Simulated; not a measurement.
# Ti started on an O site and O started in the widest void in perovskite BaTiO3, 41 atoms, charge +1

Wanted: geometry, formation energy and gap levels of the defect, compared across PBEsol and r²SCAN.

Method: density functional theory, PAW datasets, plane waves.

## 1. The starting cell

41 atoms (8 Ba, 9 Ti, 24 O); a = 7.940 Å, b = 7.940 Å, c = 7.940 Å, α = 90.00°, β = 90.00°, γ = 90.00°. All atoms were shaken off their sites by about 0.02 Å along each axis; atoms next to an added one may be pushed further to make room. Defect site 1: (0.250, 0.250, 0.500). Defect site 2: (0.000, 0.000, 0.250). Starting moments add up to 1 μB.

The runs, in order: (2) PBEsol relaxation at the single k point (¼, ¼, ¼), on 1 × NVIDIA H100 80GB HBM3 with 4 threads of AMD EPYC 7R13; (3) r²SCAN single point at the single k point (¼, ¼, ¼), on 1 × NVIDIA H100 80GB HBM3 with 4 threads of AMD EPYC 7R13.

## 2. PBEsol relaxation in the fixed cell

in.yaml

```yaml
crystal:
  lattice:
    - [7.940420, 0.000000, 0.000000]
    - [0.000000, 7.940420, 0.000000]
    - [0.000000, 0.000000, 7.940420]
  atoms:
    - { symbol: Ba, position: [0.998802, 0.000823, 0.998713] }
    - { symbol: Ba, position: [0.000287, 0.998749, 0.498405] }
    - { symbol: Ba, position: [0.997856, 0.500429, 0.995527] }
    - { symbol: Ba, position: [0.000796, 0.496935, 0.493901] }
    - { symbol: Ba, position: [0.501907, 0.997531, 0.997733] }
    - { symbol: Ba, position: [0.495753, 0.000429, 0.501551] }
    - { symbol: Ba, position: [0.496890, 0.499640, 0.995252] }
    - { symbol: Ba, position: [0.498976, 0.501840, 0.496726] }
    - { symbol: Ti, position: [0.247478, 0.251790, 0.251425] }
    - { symbol: Ti, position: [0.248467, 0.252009, 0.749424] }
    - { symbol: Ti, position: [0.247544, 0.748872, 0.249311] }
    - { symbol: Ti, position: [0.251143, 0.752207, 0.748314] }
    - { symbol: Ti, position: [0.749600, 0.253102, 0.248955] }
    - { symbol: Ti, position: [0.750810, 0.252085, 0.752100] }
    - { symbol: Ti, position: [0.754009, 0.752368, 0.248786] }
    - { symbol: Ti, position: [0.750868, 0.753045, 0.751370] }
    - { symbol: Ti, position: [0.249879, 0.249629, 0.502124], spin: 1 }
    - { symbol: O, position: [0.251743, 0.253317, 0.001919] }
    - { symbol: O, position: [0.248874, 0.751570, 0.004280] }
    - { symbol: O, position: [0.247495, 0.751694, 0.498645] }
    - { symbol: O, position: [0.746715, 0.248356, 0.003153] }
    - { symbol: O, position: [0.747074, 0.249421, 0.500408] }
    - { symbol: O, position: [0.749209, 0.752174, 0.000691] }
    - { symbol: O, position: [0.751171, 0.752248, 0.499463] }
    - { symbol: O, position: [0.996595, 0.251272, 0.252686] }
    - { symbol: O, position: [0.002042, 0.247779, 0.751926] }
    - { symbol: O, position: [0.000481, 0.749190, 0.253404] }
    - { symbol: O, position: [0.998907, 0.750834, 0.746155] }
    - { symbol: O, position: [0.503281, 0.249097, 0.249408] }
    - { symbol: O, position: [0.503320, 0.249943, 0.750937] }
    - { symbol: O, position: [0.502817, 0.754186, 0.249353] }
    - { symbol: O, position: [0.503072, 0.752688, 0.749617] }
    - { symbol: O, position: [0.248164, 0.001432, 0.247815] }
    - { symbol: O, position: [0.248607, 0.000171, 0.751470] }
    - { symbol: O, position: [0.248507, 0.501535, 0.250162] }
    - { symbol: O, position: [0.247759, 0.500385, 0.745586] }
    - { symbol: O, position: [0.749705, 0.999505, 0.247460] }
    - { symbol: O, position: [0.748538, 0.996155, 0.748081] }
    - { symbol: O, position: [0.752089, 0.505309, 0.248978] }
    - { symbol: O, position: [0.744310, 0.499386, 0.747195] }
    - { symbol: O, position: [0.000565, 0.999315, 0.247675] }
  symmetry: { detect: false }
kpoints:
  mp_grid: { grid: [1, 1, 1], shift: [0.25, 0.25, 0.25] }
hamiltonian:
  xc: pbesol
total_charge: 1
magnetization:
  spin_polarized: true
scf:
  occupations: { method: fermi_dirac, width: 0.01 }
relax:
  f_tol: 0.03
  max_steps: 80
  escape_saddle: false
  adjacent_minimum: "off"
output:
  forces: true
  eigenvalues: true
  populations: true
  charged_corrections: { epsilon: 300 }
```

On the command line:

```sh
$ dft run in.yaml --threads 4 --pin off --max-ram 61750MiB --runs-dir r --events-out ev --progress --plain --backend cuda --devices 0, --max-vram 37GiB
```

Further steps of the session: r²SCAN single point.

Before running it: what results should come out? Wanted: for each run, formation energy; host gap; top filled to lowest empty; moment.

As calculated:

| level | time | formation energy (eV) | host gap (eV) | top filled to lowest empty (eV) | moment (μB) |
| --- | --- | --- | --- | --- | --- |
| PBEsol, relaxation | 80 s (GPU) | 2.03 | 1.42 | 0.17 | 1.00 |
| r²SCAN | 19 s (GPU) | 2.48 | 1.82 | 0.30 | 1.00 |

```
            quantity                               value
          relaxation  23 recorded steps, 18.00 eV gained
       largest shift                        2.62 Å (O33)
largest local moment                      +0.36 μB on Ti
```

**In words.** The relaxation lowers the energy by 18.00 eV; the largest shift is 2.62 Å (O33). A shift this large means that the defect left the place where it started, so the values belong to the end structure, not to the one named. The formation energy at E_F = VBM goes from 2.03 eV (PBEsol) to 2.48 eV (r²SCAN), as the host gap goes from 1.42 to 1.82 eV. The reservoirs are the elements' reference phases; where the defect changes the composition, the value depends on that choice. r²SCAN shows no level inside the gap that the count of atoms sharing it marks as tightly localised. The host's edges were read at Γ, so band-like levels at this k point need not coincide with them. One k point and a cell of this size can leave errors of several tenths of an eV. The dielectric constant of 300 in the correction is an assumed value.
